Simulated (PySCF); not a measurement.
**RbB with other numerical set-ups**

The method stays; parts of the set-up, such as the basis or the Hamiltonian, are changed.

Computed with PySCF 2.14.0. Level: each script names its method and basis.

2 further runs of the same task are left out: 1 for a known fault of the program, 1 that didn't finish.

## 1. Where the work starts

RbB: 2 atoms, charge 0, spin multiplicity 1.

Bond lengths: Rb1–B2 3.306 Å.

## 2. The run that the others are compared with

input.py reads:

```python
from pyscf import gto, scf, mp

mol = gto.M(
    atom='Rb 0 0 0; B 0 0 3.306',
    basis='crenbl',
    ecp={'Rb': 'crenbl', 'B': 'crenbl'},
    charge=0,
    spin=0,
    verbose=4,
)
mf = scf.RHF(mol)
mf.kernel()
mp.MP2(mf).kernel()
mf.dip_moment()
print('orbital energies (hartree):', mf.mo_energy[..., max(0, mol.nelec[1]-3):mol.nelec[0]+3].round(4))
```

Command:

```console
$ python input.py
```

The log of this run is left out.

In short: E(SCF) = -26.275743 Eh, 10 cycles, E(MP2) − E(SCF) = -0.07214 Eh, μ = 8.75 D (of the SCF density).

The bond length is a typed value, not an optimised one.

## 3. Density fitting auto

Run 1 changes density fitting: none → auto.

input.py: that of step 2 with these lines changed.

```diff
@@ -11,2 +11,3 @@
 mf = scf.RHF(mol)
+mf = mf.density_fit()
 mf.kernel()
```

Command:

```console
$ python input.py
```

The program printed (excerpt; [...] marks lines left out):

```text
[lines on the frontier levels of each cycle are left out]
PySCF version 2.14.0

[INPUT] verbose = 4
[INPUT] num. atoms = 2
[INPUT] num. electrons = 12
[INPUT] charge = 0
[INPUT] spin (= nelec alpha-beta = 2S) = 0
[INPUT] symmetry False subgroup None
[INPUT] Mole.unit = angstrom
[INPUT] Symbol           X                Y                Z      unit          X                Y                Z       unit  Magmom
[INPUT]  1 Rb     0.000000000000   0.000000000000   0.000000000000 AA    0.000000000000   0.000000000000   0.000000000000 Bohr   0.0
[INPUT]  2 B      0.000000000000   0.000000000000   3.306000000000 AA    0.000000000000   0.000000000000   6.247434567812 Bohr   0.0

nuclear repulsion = 4.32177395488203
number of shells = 18
number of NR pGTOs = 36
number of NR cGTOs = 36
basis = crenbl
ecp = {'Rb': 'crenbl', 'B': 'crenbl'}

******** <class 'pyscf.df.df_jk.DFRHF'> ********
method = DFRHF
initial guess = minao
damping factor = 0
level_shift factor = 0
DIIS = <class 'pyscf.scf.diis.CDIIS'>
diis_start_cycle = 1
diis_space = 8
diis_damp = 0
SCF conv_tol = 1e-09
SCF conv_tol_grad = None
SCF max_cycles = 50
direct_scf = False
Set gradient conv threshold to 3.16228e-05
Initial guess from minao.
******** <class 'pyscf.df.df.DF'> ********
auxbasis = None
ETB for B: l = 0, exps = 0.13346 * 2^n , n = 0..5
ETB for B: l = 1, exps = 0.15151828008527551 * 2^n , n = 0..5
ETB for B: l = 2, exps = 0.17202 * 2^n , n = 0..5
ETB for Rb: l = 0, exps = 0.0325 * 2^n , n = 0..6
ETB for Rb: l = 1, exps = 0.02839013913315678 * 2^n , n = 0..7
ETB for Rb: l = 2, exps = 0.0248 * 2^n , n = 0..7

WARN: Even tempered Gaussians are generated as DF auxbasis for  B Rb

init E= -16.4197004467219
cycle= 1 E= -26.1169153583426  delta_E= -9.7  |g|= 0.72  |ddm|= 15.2
cycle= 2 E= -26.2376142099181  delta_E= -0.121  |g|= 0.254  |ddm|= 1.94
cycle= 3 E= -26.2746043696577  delta_E= -0.037  |g|= 0.0346  |ddm|= 0.795
cycle= 4 E= -26.2767188460275  delta_E= -0.00211  |g|= 0.0151  |ddm|= 0.211
cycle= 5 E= -26.2771080764461  delta_E= -0.000389  |g|= 0.00347  |ddm|= 0.175
cycle= 6 E= -26.2771413885483  delta_E= -3.33e-05  |g|= 0.0011  |ddm|= 0.0607
cycle= 7 E= -26.2771453998191  delta_E= -4.01e-06  |g|= 0.000286  |ddm|= 0.0196
cycle= 8 E= -26.277145745414  delta_E= -3.46e-07  |g|= 5.95e-05  |ddm|= 0.0034
cycle= 9 E= -26.2771457599769  delta_E= -1.46e-08  |g|= 8.61e-06  |ddm|= 0.000809
cycle= 10 E= -26.2771457601852  delta_E= -2.08e-10  |g|= 1.58e-06  |ddm|= 0.000151
Extra cycle  E= -26.2771457601913  delta_E= -6.05e-12  |g|= 7.12e-07  |ddm|= 2.58e-05
converged SCF energy = -26.2771457601913

******** <class 'pyscf.mp.dfmp2.DFRMP2'> ********
nocc = 6, nmo = 36
E(DFRMP2) = -26.3492000028243  E_corr = -0.0720542426330668
E(SCS-DFRMP2) = -26.3559579347156  E_corr = -0.0788121745243711
E_corr(same-spin) = -0.00883028842535663
E_corr(oppo-spin) = -0.0632239542077102
Dipole moment(X, Y, Z, Debye): -0.00000, -0.00000, -8.74009
orbital energies (hartree): [-0.8009 -0.4344 -0.151  -0.0035  0.0172  0.0172]
```

Wall time 0.55 s (1 thread, shared host).

This run: E(SCF) = -26.277146 Eh (-0.0382 eV from the base), 10 cycles, E(MP2) − E(SCF) = -0.07205 Eh, μ = 8.74 D (of the SCF density).

## 4. Def2-svp

Run 2 changes basis set: crenbl → def2-svp. The core potential changes with it: totals don't compare.

input.py: that of step 2 with these lines changed.

```diff
@@ -4,4 +4,4 @@
     atom='Rb 0 0 0; B 0 0 3.306',
-    basis='crenbl',
-    ecp={'Rb': 'crenbl', 'B': 'crenbl'},
+    basis='def2-svp',
+    ecp={'Rb': 'def2-svp'},
     charge=0,
```

Command:

```console
$ python input.py
```

The program printed (excerpt; [...] marks lines left out):

```text
[lines on the frontier levels of each cycle are left out]
[... 4 set-up lines left out, the same as in an earlier log ...]
[INPUT] num. electrons = 14
[... 8 set-up lines left out, the same as in an earlier log ...]
nuclear repulsion = 7.20295659147006
number of shells = 16
number of NR pGTOs = 59
number of NR cGTOs = 38
basis = def2-svp
ecp = {'Rb': 'def2-svp'}
[... 1 set-up line left out, the same as in an earlier log ...]
******** <class 'pyscf.scf.hf.RHF'> ********
method = RHF
[... 10 set-up lines left out, the same as in an earlier log ...]
direct_scf = True
direct_scf_tol = 1e-13
[... 2 set-up lines left out, the same as in an earlier log ...]
init E= -45.2021777747438
cycle= 1 E= -48.0899565642698  delta_E= -2.89  |g|= 0.427  |ddm|= 1.88
cycle= 2 E= -48.2153401024464  delta_E= -0.125  |g|= 0.308  |ddm|= 2.21
cycle= 3 E= -48.2660184115652  delta_E= -0.0507  |g|= 0.0727  |ddm|= 0.653
cycle= 4 E= -48.2696947525588  delta_E= -0.00368  |g|= 0.0229  |ddm|= 0.194
cycle= 5 E= -48.270406581646  delta_E= -0.000712  |g|= 0.00483  |ddm|= 0.131
cycle= 6 E= -48.2704530135724  delta_E= -4.64e-05  |g|= 0.00124  |ddm|= 0.0429
cycle= 7 E= -48.2704579412958  delta_E= -4.93e-06  |g|= 0.000376  |ddm|= 0.016
cycle= 8 E= -48.2704584998039  delta_E= -5.59e-07  |g|= 8.78e-05  |ddm|= 0.00558
cycle= 9 E= -48.27045852981  delta_E= -3e-08  |g|= 1.34e-05  |ddm|= 0.00146
cycle= 10 E= -48.2704585303289  delta_E= -5.19e-10  |g|= 1.98e-06  |ddm|= 0.000207
Extra cycle  E= -48.2704585303354  delta_E= -6.47e-12  |g|= 7.35e-07  |ddm|= 1.9e-05
converged SCF energy = -48.2704585303354

******** <class 'pyscf.mp.mp2.RMP2'> ********
nocc = 7, nmo = 38
E(RMP2) = -48.3869316296999  E_corr = -0.116473099364485
E(SCS-RMP2) = -48.3911063064987  E_corr = -0.120647776163355
E_corr(same-spin) = -0.022061472777724
E_corr(oppo-spin) = -0.0944116265867611
Dipole moment(X, Y, Z, Debye): -0.00000, -0.00000, -8.47187
orbital energies (hartree): [-0.7979 -0.4201 -0.1529 -0.0018  0.0273  0.0273]
```

Run time: 0.65 s. Hardware: 1 thread, shared host.

Outcome: E(SCF) = -48.270459 Eh, 10 cycles, E(MP2) − E(SCF) = -0.11647 Eh, μ = 8.47 D (of the SCF density).

## 5. Side by side

| run | E(SCF) (hartree) | from base (eV) | cycles | gap (eV) | SCF dipole (D) | functions | after the SCF |
| --- | --- | --- | --- | --- | --- | --- | --- |
| base | -26.275743 | 0 | 10 | 4.01 | 8.75 | 36 | MP2 correlation -1.963 eV |
| density fitting auto | -26.277146 | -0.0382 | 10 | 4.01 | 8.74 | 36 | MP2 correlation -1.961 eV |
| def2-svp | -48.270459 | not comparable | 10 | 4.11 | 8.47 | 38 | MP2 correlation -3.169 eV |

Wall time on 1 thread, shared host, start-up included: base 0.69 s; density fitting auto 0.55 s; def2-svp 0.65 s.

Total energies from different bases, Hamiltonians or methods carry different errors, so properties are taken as differences within one set-up.
